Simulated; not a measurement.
**SmTaO3: a trial structure relaxed**

The task: take a trial cell of SmTaO3 to zero force and stress.

Computed with an electronic-structure code (DFT PBE, scalar-relativistic, plane waves, PAW; 4f electrons in the core of a trivalent norm-conserving potential, unless a step's input says otherwise).

2 further runs of the same task are left out: 1 that didn't finish, 1 set aside as unsound or not needed.

**1. Starting point**

The structure is trigonal, space group R-3m (No. 166). Conventional cell: a = 5.621 Å, b = 5.621 Å, c = 6.957 Å, α = 90.00°, β = 90.00°, γ = 120.00°. Sm (site symmetry -3m) is surrounded by 12 O at 2.81 to 2.83 Å. Ta (site symmetry -3m) is surrounded by 6 O at 1.99 Å. O (site symmetry 2/m) is surrounded by 2 Ta at 1.99 Å and 4 Sm at 2.81 to 2.83 Å.

As a file:

```xyz
5
Lattice="2.8106 1.6227 2.3189 -2.8106 1.6227 2.3189 0.0000 -3.2454 2.3189" Properties=species:S:1:pos:R:3 pbc="T T T"
Sm    0.0000    0.0000    0.0000
Ta    0.0000    0.0000    3.4784
O    -1.4053   -0.8114    2.3189
O     1.4053   -0.8114    2.3189
O     0.0000    1.6227    2.3189
```

Recipe of the guess: species swapped into a database cell of FeBiO3 (R-3m, No. 166), with Ta on the Fe sites and Sm on the Bi sites. The dimensions are guesses.

**2. Probe: one point on a coarse mesh**

The input, input.yaml:

```yaml
crystal:
  lattice:
    - [2.81063559, 1.62272121, 2.31894985]
    - [-2.81063559, 1.62272121, 2.31894985]
    - [0.0, -3.24544243, 2.31894985]
  atoms:
    - { symbol: Sm, position: [0.0, 0.0, 0.0] }
    - { symbol: Ta, position: [0.5, 0.5, 0.5] }
    - { symbol: O, position: [0.0, 0.5, 0.5] }
    - { symbol: O, position: [0.5, 0.0, 0.5] }
    - { symbol: O, position: [0.5, 0.5, 0.0] }
basis:
  ecutwfc: 690
kpoints:
  mp_grid: { grid: [6, 6, 6] }
hamiltonian:
  xc: pbe
  pseudopotentials:
    kind: paw
    paw: { Sm: "pseudopotentials/pbe/nc/lanthanide_3plus/Sm.nc.paw" }
scf:
  occupations: { method: gaussian, width: 0.1 }
  lower_state_search: "off"
output:
  forces: true
  stress: true
  eigenvalues: true
```

Started as:

```
$ dft run input.yaml --threads 1 --pin off --max-ram 2560MiB --backend cpu --events-out ev --progress --plain --runs-dir out
```

The program printed, shortened:

```text
Warning: RAYON_NUM_THREADS=1 ignored (pool sized by the plan → 1); use --threads N
Sm: read from a norm-conserving record beside PAW files; such a site has no one-centre terms, and under a hybrid no exact exchange with its core (scaled_semilocal), whatever hamiltonian.pseudopotentials.frozen_core_exchange says
[...]
Pseudopotentials: kind: paw
Pseudopotential: Sm, nc, valence charge 11, recommended cutoff 680.284656 eV (normal), <dir>
Pseudopotential: Ta, paw, valence charge 13, recommended cutoff 420 eV (normal), Ta.paw
Pseudopotential: O, paw, valence charge 6, recommended cutoff 420 eV (normal), O.paw
Functional definition: PBE
[...]
Crystal: 5 atoms, lattice volume = 63.459 Å³
Basis set: ecut = 690 eV, 2577 PW (Γ), exchange–correlation on 72×72×72 points (8 copies of the dense FFT grid, shifted against one another)
Bands: 26, of which v1, the nominal top of the filled ones, is band 21 counted from 1 (20 counted from 0)
Symmetry: 12 space group operations
Space group: R-3m (ITA 166), of the structure as read, at distance tolerance 4.0e-5 Å
k-points: 32 of 216
[...]
SCF iter   1: F=—  HF=-12730.058664 eV  |F-HF|=—  |Δ(HF+E_count)|=         —  Δρ=5.54e-2  dr2=1.37e0  ethr=3.10e-3  ⟨swp⟩=6.7  Hψ=8634  notcnv=0  defer=2
[...]
SCF iter   8: F=-12729.853184 eV  HF=-12729.853184 eV  |F-HF|=2.63e-8  |Δ(HF+E_count)|=   5.87e-7  Δρ=7.90e-6  dr2=2.69e-8  ethr=2.38e-10  ⟨swp⟩=12.0  Hψ=5318  notcnv=0
[...]
SCF converged after 8 iterations
Free energy (F): -12729.853184 eV
[...]
E sigma→0 (E₀):  -12729.846950 eV
Entropy (-TS):   -0.012468 eV (-2.494 meV/atom)
Fermi energy:    16.429985 eV
[...]
--- Forces (eV/Å), atoms counted from 1 ---
  atom   1  Sm     0.00000000    -0.00000000     0.00000000
  atom   2  Ta    -0.00000000    -0.00000000     0.00000000
  atom   3  O     -0.00000000     0.00000000     0.00000000
  atom   4  O      0.00000000    -0.00000000     0.00000000
  atom   5  O     -0.00000000    -0.00000000    -0.00000000
[...]
--- Stress (GPa, compression-positive) ---
        7.406953      -0.000000      -0.000000
       -0.000000       7.406953       0.000000
       -0.000000       0.000000       7.392172
  P = ⅓ Tr σ = 7.4020 GPa (74.020 kbar)
--- Band table (eV; the first three rows and the last of 32) ---
[...]
```

It took 17 s on 1 thread of Intel Xeon at 2.50GHz (Skylake/Cascade Lake), shared host; peak memory 0.42 GiB.

From the probe: pressure 7.4 GPa, largest force 0.00 eV/Å, gap on this mesh none (metal). A cheap, loose relaxation comes first.

**3. Spin check on a coarse mesh**

Changes to input.yaml since step 2:

```diff
@@ -7,3 +7,3 @@
     - { symbol: Sm, position: [0.0, 0.0, 0.0] }
-    - { symbol: Ta, position: [0.5, 0.5, 0.5] }
+    - { symbol: Ta, position: [0.5, 0.5, 0.5], spin: 1.0 }
     - { symbol: O, position: [0.0, 0.5, 0.5] }
@@ -27 +27,4 @@
   eigenvalues: true
+  populations: true
+magnetization:
+  spin_polarized: true
```

Started as:

```
$ dft run input.yaml --threads 1 --pin off --max-ram 2560MiB --backend cpu --events-out ev --progress --plain --runs-dir out
```

The program printed, shortened:

```text
[...]
SCF converged after 15 iterations
Magnetization: 0.0000 μB (21.0000 up, 21.0000 down)
Absolute magnetization: 0.0000 μB (∫|ρ↑−ρ↓|, with the PAW one-centre terms)
Spin contamination: 0.0000 ħ² per cell (⟨S²⟩ above its minimum at these occupations)
Per-site moments (μB) at R_I (Å): [(1.598930667730392e-6, 1.159387180465212), (1.2816767720798635e-6, 0.822687402198057), (-2.324845556202906e-8, 0.822687402198057), (-2.324845560754886e-8, 0.822687402198057), (-2.3248455666330075e-8, 0.822687402198057)]
Free energy (F): -12729.853184 eV
[...]
E sigma→0 (E₀):  -12729.846950 eV
Entropy (-TS):   -0.012468 eV (-2.494 meV/atom)
Fermi energy:    16.429981 eV
[...]
--- Forces (eV/Å), atoms counted from 1 ---
  atom   1  Sm     0.00000000    -0.00000000    -0.00000000
  atom   2  Ta    -0.00000000     0.00000000     0.00000000
  atom   3  O     -0.00000000     0.00000000    -0.00000000
  atom   4  O     -0.00000000    -0.00000000    -0.00000000
  atom   5  O     -0.00000000    -0.00000000    -0.00000000
[...]
--- Stress (GPa, compression-positive) ---
        7.407046       0.000000      -0.000000
       -0.000000       7.407046       0.000000
       -0.000000       0.000000       7.392229
  P = ⅓ Tr σ = 7.4021 GPa (74.021 kbar)
--- Band table (eV; the first three rows and the last of 64) ---
  k-point 0 ↑: bands = ["-53.2636", "-27.0858", "-20.0257", "-20.0159", "-20.0159", "-6.3916", "-6.3916", "-6.3871", "-5.8389", "-5.0264", "-5.0264", "9.2658", "9.3054", "9.3054", "10.3987", "10.3987", "10.4388", "11.2098", "11.2448", "11.2448", "14.4888", "14.4888", "14.5776", "15.3161", [...]
--- Löwdin populations: 5 sites ---
  site symbol       q [e]    m [muB]
     0     Sm     10.1327     0.0000
     1     Ta     11.8235     0.0000
     2      O      6.6330    -0.0000
     3      O      6.6330    -0.0000
     4      O      6.6330    -0.0000
  spilling = 0.003445 (of n_electrons = 42.000000)
```

Wall time 44 s (1 thread of Intel Xeon at 2.50GHz (Skylake/Cascade Lake), shared host); peak memory 0.5 GiB.

By site:

```
atom  Löwdin electrons
 Sm1             10.13
 Ta2             11.82
  O3              6.63
  O4              6.63
  O5              6.63
```

The same cell is solved with trial moments on Ta. The largest site moment that stays is 0.00 μB and the cell's total 0.00 μB. The workflow keeps spin only above 0.25 μB on a site, so the next run goes without spin.

**4. Coarse relaxation**

Changes to input.yaml since step 3:

```diff
@@ -7,3 +7,3 @@
     - { symbol: Sm, position: [0.0, 0.0, 0.0] }
-    - { symbol: Ta, position: [0.5, 0.5, 0.5], spin: 1.0 }
+    - { symbol: Ta, position: [0.5, 0.5, 0.5] }
     - { symbol: O, position: [0.0, 0.5, 0.5] }
@@ -27,4 +27,6 @@
   eigenvalues: true
-  populations: true
-magnetization:
-  spin_polarized: true
+relax:
+  adjacent_minimum: "off"
+  f_tol: 0.04
+  max_steps: 70
+  cell: { stress_tol: 0.4 }
```

Started as:

```
$ dft run input.yaml --threads 1 --pin off --max-ram 2560MiB --backend cpu --events-out ev --progress --plain --runs-dir out
```

The program printed:

```text
Warning: RAYON_NUM_THREADS=1 ignored (pool sized by the plan → 1); use --threads N
Sm: read from a norm-conserving record beside PAW files; such a site has no one-centre terms, and under a hybrid no exact exchange with its core (scaled_semilocal), whatever hamiltonian.pseudopotentials.frozen_core_exchange says
Engine: dft, x86_64-unknown-linux-gnu
[... 5 set-up lines as earlier in the session ...]
  parameter kappa = 0.804
  parameter beta = 0.06672455060314922
  exchange = pbe_x(kappa = kappa, mu = beta*pi^2/3)
  correlation = pbe_c(beta = beta)
Crystal: 5 atoms, lattice volume = 63.459 Å³
Basis set: ecut = 690 eV, 2577 PW (Γ), exchange–correlation on 72×72×72 points (8 copies of the dense FFT grid, shifted against one another)
Bands: 26, of which v1, the nominal top of the filled ones, is band 21 counted from 1 (20 counted from 0)
[... 2 set-up lines as earlier in the session ...]
k-points: 32 of 216
Non-local potential: Sm, projectors of the file, l = 0: 2, l = 1: 2, l = 2: 2, l = 3: 1
Non-local potential: Ta, projectors of the file, l = 0: 3, l = 1: 2, l = 2: 2, l = 3: 1
Non-local potential: O, projectors of the file, l = 0: 2, l = 1: 2, l = 2: 1
PAW form: soft (Blöchl's): semilocal exchange-correlation on the pseudo side does not see the compensation charge
PAW one-centre angular grid: Ta, 590 points (default); XC on 64 Gauss nodes
PAW one-centre angular grid: O, 110 points (default); XC on 64 Gauss nodes
Initial density: superposition of atomic densities (chi_scale 0.1, normalization cell, long waves kept (reshape's long-wave potential 0.00 eV rms))
Initial wavefunctions: pseudopotential atomic-orbital guess
Functional: x = pbe(κ = 0.804, μ = 0.2195149727645171), c = pbe(β = 0.06672455060314922)
SCF iter   1: F=—  HF=-12730.058664 eV  |F-HF|=—  |Δ(HF+E_count)|=         —  Δρ=5.54e-2  dr2=1.37e0  ethr=3.10e-3  ⟨swp⟩=6.7  Hψ=8634  notcnv=0  defer=2
automatic band count: the SCF goes on with 31 bands, as 26 were too few: the levels above may hold too much charge
preconditioner: auto → Kerker (q_TF=auto, 2.547 Å⁻¹)  [metal: Δε(μ)=0.096 eV  Ē_g=14.900 eV  σ=0.100 eV  W_gap=0.44  n_scr=18 (ndim 8)  ℏωp=26.4 eV  f_vac=0.000  D(μ)=1.75/eV (n_scr^D=12)]
SCF iter   2: F=—  HF=-12729.898680 eV  |F-HF|=—  |Δ(HF+E_count)|=   1.60e-1  Δρ=2.50e-2  dr2=3.31e-1  ethr=3.10e-3  ⟨swp⟩=2.0  Hψ=1485  notcnv=0  defer=64
SCF iter   3: F=—  HF=-12729.865456 eV  |F-HF|=—  |Δ(HF+E_count)|=   3.32e-2  Δρ=1.18e-2  dr2=7.38e-2  ethr=7.87e-4  ⟨swp⟩=2.1  Hψ=1685  notcnv=0  defer=64
SCF iter   4: F=—  HF=-12729.851702 eV  |F-HF|=—  |Δ(HF+E_count)|=   1.38e-2  Δρ=2.79e-3  dr2=4.37e-3  ethr=1.76e-4  ⟨swp⟩=2.1  Hψ=1720  notcnv=0  defer=64
SCF iter   5: F=—  HF=-12729.853011 eV  |F-HF|=—  |Δ(HF+E_count)|=   1.31e-3  Δρ=7.89e-4  dr2=4.61e-4  ethr=1.04e-5  ⟨swp⟩=2.8  Hψ=1779  notcnv=0  defer=64
SCF iter   6: F=—  HF=-12729.853162 eV  |F-HF|=—  |Δ(HF+E_count)|=   1.52e-4  Δρ=1.84e-4  dr2=2.62e-5  ethr=1.10e-6  ⟨swp⟩=2.7  Hψ=1601  notcnv=0  defer=64
SCF iter   7: F=—  HF=-12729.853184 eV  |F-HF|=—  |Δ(HF+E_count)|=   2.14e-5  Δρ=3.87e-5  dr2=7.59e-7  ethr=6.23e-8  ⟨swp⟩=2.5  Hψ=1459  notcnv=0  defer=64
SCF iter   8: F=-12729.853184 eV  HF=-12729.853184 eV  |F-HF|=2.63e-8  |Δ(HF+E_count)|=   5.88e-7  Δρ=7.89e-6  dr2=2.67e-8  ethr=2.38e-10  ⟨swp⟩=12.0  Hψ=5313  notcnv=0
SCF 1 converged in 8 iterations: F = -12729.853184 eV  dr2 = 2.67e-8
relax step   1: F+E_penalty+E_count = -12729.85318445 eV  Δ(F+E_penalty+E_count) = +0.000e0 eV  max|allowed force component| = 6.381e-29 eV/Å  Δτ_max = 0.0000 Å  P = +7.402 GPa  Ω = 63.459 Å³  (8 SCF iters, dr2 threshold 1.00e-7 eV, accepted)
Crystal: 5 atoms, lattice volume = 66.312 Å³
Basis set: ecut = 690 eV, 2747 PW (Γ), exchange–correlation on 72×72×72 points (8 copies of the dense FFT grid, shifted against one another)
Bands: 31, of which v1, the nominal top of the filled ones, is band 21 counted from 1 (20 counted from 0)
Initial density: handed on by an earlier stage of this run
Initial wavefunctions: those handed on with the density
iter 1 solved again at ethr=2.39e-5 eV; its pass at ethr=3.10e-3 eV (dr2=1.00e-2 eV) is discarded
SCF iter   1: F=—  HF=-12729.903097 eV  |F-HF|=—  |Δ(HF+E_count)|=         —  Δρ=4.36e-3  dr2=9.90e-3  ethr=2.39e-5  ⟨swp⟩=2.8  Hψ=5968  notcnv=0
preconditioner: auto → Kerker (q_TF=auto, 2.528 Å⁻¹)  [metal: Δε(μ)=0.049 eV  Ē_g=14.814 eV  σ=0.100 eV  W_gap=0.26  n_scr=18 (ndim 8)  ℏωp=25.8 eV  f_vac=0.000  D(μ)=2.55/eV (n_scr^D=18)]
SCF iter   2: F=—  HF=-12729.900961 eV  |F-HF|=—  |Δ(HF+E_count)|=   2.14e-3  Δρ=1.90e-3  dr2=1.96e-3  ethr=2.36e-5  ⟨swp⟩=2.3  Hψ=1432  notcnv=0
SCF iter   3: F=—  HF=-12729.900511 eV  |F-HF|=—  |Δ(HF+E_count)|=   4.50e-4  Δρ=8.52e-4  dr2=4.59e-4  ethr=4.68e-6  ⟨swp⟩=2.1  Hψ=1291  notcnv=0
SCF iter   4: F=—  HF=-12729.900474 eV  |F-HF|=—  |Δ(HF+E_count)|=   3.73e-5  Δρ=2.77e-4  dr2=5.05e-5  ethr=1.09e-6  ⟨swp⟩=2.0  Hψ=1456  notcnv=0
SCF iter   5: F=—  HF=-12729.900473 eV  |F-HF|=—  |Δ(HF+E_count)|=   1.08e-6  Δρ=9.14e-5  dr2=3.22e-6  ethr=1.20e-7  ⟨swp⟩=2.1  Hψ=1477  notcnv=0
SCF iter   6: F=-12729.900474 eV  HF=-12729.900474 eV  |F-HF|=4.35e-8  |Δ(HF+E_count)|=   1.41e-6  Δρ=1.32e-5  dr2=1.37e-7  ethr=1.19e-9  ⟨swp⟩=7.4  Hψ=4718  notcnv=0
SCF 2 converged in 6 iterations: F = -12729.900474 eV  dr2 = 1.37e-7
relax step   2: F+E_penalty+E_count = -12729.90047399 eV  Δ(F+E_penalty+E_count) = -4.729e-2 eV  max|allowed force component| = 7.952e-29 eV/Å  Δτ_max = 0.0000 Å  P = -1.741 GPa  Ω = 66.312 Å³  energy of the carried Pulay correction = -1.345e-4 eV  (6 SCF iters, dr2 threshold 5.00e-7 eV, accepted)
Crystal: 5 atoms, lattice volume = 65.749 Å³
iter 1 solved again at ethr=9.06e-7 eV; its pass at ethr=3.10e-3 eV (dr2=3.81e-4 eV) is discarded
SCF iter   1: F=—  HF=-12729.903797 eV  |F-HF|=—  |Δ(HF+E_count)|=         —  Δρ=7.97e-4  dr2=3.07e-4  ethr=9.06e-7  ⟨swp⟩=2.8  Hψ=5109  notcnv=0
preconditioner: auto → Kerker (q_TF=auto, 2.532 Å⁻¹)  [metal: Δε(μ)=0.020 eV  Ē_g=14.871 eV  σ=0.100 eV  W_gap=0.11  n_scr=18 (ndim 8)  ℏωp=25.9 eV  f_vac=0.000  D(μ)=2.57/eV (n_scr^D=18)]
SCF iter   2: F=—  HF=-12729.903770 eV  |F-HF|=—  |Δ(HF+E_count)|=   2.68e-5  Δρ=3.56e-4  dr2=6.70e-5  ethr=7.31e-7  ⟨swp⟩=2.4  Hψ=1425  notcnv=0
SCF iter   3: F=—  HF=-12729.903753 eV  |F-HF|=—  |Δ(HF+E_count)|=   1.66e-5  Δρ=1.56e-4  dr2=1.52e-5  ethr=1.60e-7  ⟨swp⟩=2.1  Hψ=1335  notcnv=0
SCF iter   4: F=—  HF=-12729.903750 eV  |F-HF|=—  |Δ(HF+E_count)|=   3.21e-6  Δρ=4.90e-5  dr2=1.51e-6  ethr=3.61e-8  ⟨swp⟩=2.0  Hψ=1500  notcnv=0
SCF iter   5: F=-12729.903750 eV  HF=-12729.903750 eV  |F-HF|=3.26e-8  |Δ(HF+E_count)|=   4.22e-8  Δρ=1.63e-5  dr2=1.02e-7  ethr=1.19e-9  ⟨swp⟩=7.0  Hψ=4456  notcnv=0
SCF 3 converged in 5 iterations: F = -12729.903750 eV  dr2 = 1.02e-7
relax step   3: F+E_penalty+E_count = -12729.90374998 eV  Δ(F+E_penalty+E_count) = -3.276e-3 eV  max|allowed force component| = 4.523e-30 eV/Å  Δτ_max = 0.0000 Å  P = -0.095 GPa  Ω = 65.749 Å³  energy of the carried Pulay correction = -1.085e-4 eV  (5 SCF iters, dr2 threshold 5.00e-7 eV, accepted)
Initial wavefunctions: pseudopotential atomic-orbital guess (no wavefunctions were taken with the density)
iter 1 solved again at ethr=4.38e-9 eV; its pass at ethr=3.10e-3 eV (dr2=1.84e-6 eV) is discarded
SCF iter   1: F=—  HF=-12729.903716 eV  |F-HF|=—  |Δ(HF+E_count)|=         —  Δρ=1.41e-4  dr2=2.87e-7  ethr=4.38e-9  ⟨swp⟩=5.0  Hψ=8314  notcnv=0
preconditioner: auto → Kerker (q_TF=auto, 2.532 Å⁻¹)  [metal: Δε(μ)=0.020 eV  Ē_g=14.871 eV  σ=0.100 eV  W_gap=0.12  n_scr=18 (ndim 8)  ℏωp=25.9 eV  f_vac=0.000  D(μ)=2.57/eV (n_scr^D=18)]
SCF iter   2: F=—  HF=-12729.903849 eV  |F-HF|=—  |Δ(HF+E_count)|=   1.33e-4  Δρ=7.14e-5  dr2=9.27e-8  ethr=6.82e-10  ⟨swp⟩=2.9  Hψ=1747  notcnv=0
SCF iter   3: F=—  HF=-12729.903880 eV  |F-HF|=—  |Δ(HF+E_count)|=   3.10e-5  Δρ=3.51e-6  dr2=6.47e-9  ethr=2.21e-10  ⟨swp⟩=2.5  Hψ=1537  notcnv=0
SCF iter   4: F=-12729.903880 eV  HF=-12729.903880 eV  |F-HF|=3.37e-8  |Δ(HF+E_count)|=   3.01e-8  Δρ=2.93e-6  dr2=1.71e-9  ethr=7.62e-12  ⟨swp⟩=6.1  Hψ=3853  notcnv=0
SCF 4 converged in 4 iterations: F = -12729.903880 eV  dr2 = 1.71e-9
relax step   4: F+E_penalty+E_count = -12729.90387983 eV  Δ(F+E_penalty+E_count) = -1.299e-4 eV  max|allowed force component| = 1.588e-29 eV/Å  Δτ_max = 0.0000 Å  P = -0.091 GPa  Ω = 65.749 Å³  stress off target by 9.98e-2 GPa  SCF on the basis re-selected at this cell (its energy is not comparable with the rows above)  (4 SCF iters)
basis re-selected at this cell: Δ(F+E_penalty+E_count) = -1.299e-4 eV, ΔP = +0.004 GPa vs the last step (what re-selecting the basis moved, of the pressure what is left beyond the Pulay correction that the steps carried, after the strain that the cell walked since its last selection, with what the two solves' SCF thresholds leave and, on support functions, any second-order correction that the steps lacked; it is no measure of the basis error at this ecutwfc). This SCF's stress stands 9.98e-2 GPa from its target on what of the cell is left free (relax.cell.stress_tol is 4.00e-1 GPa) and its largest allowed force component is 1.59e-29 eV/Å (relax.f_tol is 4.00e-2 eV/Å): within both
SCF converged after 4 iterations
Free energy (F): -12729.903880 eV
Harris-Foulkes:  -12729.903880 eV  (|F-HF|=3.37e-8)
Internal energy: -12729.891044 eV  (E = F + TS)
E sigma→0 (E₀):  -12729.897462 eV
Entropy (-TS):   -0.012836 eV (-2.567 meV/atom)
Fermi energy:    15.778462 eV
--- Per-component energies (eV) ---
  E_band       = -175.107039
  E_kinetic    = 1152.719470
  E_local      = -2077.727400  (includes V_loc(G=0)·N_el)
  E_nonlocal   = 191.987549
  E_hartree    = 726.797979
  E_xc         = -712.433960
  E_vxc        = -674.746671  (∫ρ·V_xc dr)
  E_paw        = -8871.665345  (= ΣΔE_a)
  E_vpaw       = -220.936112  (= ΣTr[D̂ρ^β])
  E_aug_tail   = 0.000857  (compensation charges beyond the density's cutoff)
  E_ewald      = -3139.570194
  E_smearing   = -0.012836  (= −TS)
  E_closure    = -0.000000  (closes the sum)
  Σ components = -12729.903880   (vs F -12729.903880, Δ=0.00e0)
--- Forces (eV/Å), atoms counted from 1 ---
  atom   1  Sm     0.00000000     0.00000000    -0.00000000
  atom   2  Ta     0.00000000    -0.00000000    -0.00000000
  atom   3  O      0.00000000     0.00000000    -0.00000000
  atom   4  O      0.00000000     0.00000000     0.00000000
  atom   5  O      0.00000000    -0.00000000     0.00000000
  max |Σ_I F_I| component: 9.47e-30 eV/Å
--- Stress (GPa, compression-positive) ---
       -0.099801       0.000000      -0.000000
        0.000000      -0.099801      -0.000000
       -0.000000      -0.000000      -0.074308
  P = ⅓ Tr σ = -0.0913 GPa (-0.913 kbar)
--- Band table (eV; the first three rows and the last of 32) ---
  k-point 0: bands = ["-53.9918", "-27.7946", "-20.6962", "-20.6867", "-20.6867", "-7.0846", "-7.0846", "-7.0814", "-6.2308", "-5.4379", "-5.4379", "8.7429", "8.7768", "8.7768", "9.9325", "9.9325", "9.9686", "10.6502", "10.6832", "10.6832", "13.9299", "13.9299", "14.0102", "14.7294", "14.7294", "15.5869", "18.1557", "18.2653", "18.2653", "19.3157", "19.3157"]
  k-point 1: bands = ["-53.9917", "-27.7926", "-20.7166", "-20.6911", "-20.6856", "-7.3191", "-7.0800", "-7.0776", "-5.9285", "-5.4289", "-5.2609", "8.3206", "8.6971", "8.7190", "9.5907", "9.6031", "9.6719", "9.8371", "10.5548", "10.5860", "14.0996", "14.6646", "14.7157", "15.1220", "15.2140", "16.2368", "17.9154", "18.3655", "18.4178", "19.3221", "20.1715"]
  k-point 2: bands = ["-53.9915", "-27.7887", "-20.7669", "-20.6895", "-20.6834", "-7.6325", "-7.0709", "-7.0681", "-5.4562", "-5.4109", "-4.8894", "7.1660", "8.5998", "8.6216", "8.8708", "9.0238", "9.0288", "9.2143", "10.4349", "10.4736", "14.4638", "16.0093", "16.0825", "16.1766", "16.1784", "17.2482", "17.7606", "18.5092", "18.5164", "19.3342", "21.1122"]
  k-point 31: bands = ["-53.9906", "-27.7699", "-20.7930", "-20.7814", "-20.7814", "-7.2425", "-7.2425", "-7.2422", "-4.6509", "-4.6316", "-4.6316", "6.1580", "6.7123", "6.7123", "7.2260", "7.2616", "7.2616", "10.9989", "11.0125", "11.0125", "16.0311", "16.0311", "16.0815", "18.2132", "18.2132", "18.6666", "18.6666", "18.6980", "19.4425", "24.0314", "24.1046"]
--- Relaxed structure (3 steps of the walk, 3 accepted, 1 SCFs on fresh bases) ---
  F+E_penalty+E_count = -12729.90387983 eV   max|allowed force component| = 1.588e-29 eV/Å   (the final SCF, on the basis selected at the relaxed cell)
  cell:  # Å, volume = 65.7492 Å³
    - [2.8445826630550295, 1.6423205645611103, 2.3456458842978836]
    - [-2.8445826630550295, 1.6423205645611103, 2.3456458842978836]
    - [-8.929594585571354e-35, -3.2846411341797817, 2.3456458807567966]
  atoms:
    - { symbol: Sm, position: [-2.444067219471887e-34, 5.952103758092742e-35, 2.690764830573285e-36] }
    - { symbol: Ta, position: [0.49999999999999994, 0.49999999999999994, 0.5] }
    - { symbol: O, position: [0.0, 0.5, 0.5000000000000001] }
    - { symbol: O, position: [0.5, 0.0, 0.5000000000000001] }
    - { symbol: O, position: [0.5, 0.5, 0.0] }
```

Run time: 60 s. Hardware: 1 thread of Intel Xeon at 2.50GHz (Skylake/Cascade Lake), shared host; peak memory 0.44 GiB.

Step by step:

| step | energy from step 1 (eV/cell) | largest force component (eV/Å) | pressure (GPa) | volume (Å³) |
| --- | --- | --- | --- | --- |
| 1 | 0.0000 | 0.0000 | 7.40 | 63.46 |
| 2 | -0.0473 | 0.0000 | -1.74 | 66.31 |
| 3 | -0.0506 | 0.0000 | -0.10 | 65.75 |
| 4 | -0.0507 | 0.0000 | -0.09 | 65.75 |

Step 1 is the start. Step 4 repeats the geometry before it on a plane-wave basis chosen anew for that cell, so its energy need not be comparable with the rows above.

Lengths and angles in the start's conventional setting:

|  | before | after | change |
| --- | --- | --- | --- |
| a (Å) | 5.621 | 5.689 | +1.2 % |
| b (Å) | 5.621 | 5.689 | +1.2 % |
| c (Å) | 6.957 | 7.037 | +1.2 % |
| volume (Å³/atom) | 12.69 | 13.15 | +3.6 % |
| shortest distance (Å) | 1.994 | 2.018 | +1.2 % |
| space group (0.01 Å) | R-3m | R-3m | same |

The run keeps the 12 symmetry operations of the start, so it could not have lowered the symmetry.

[end of part 1 of 2]
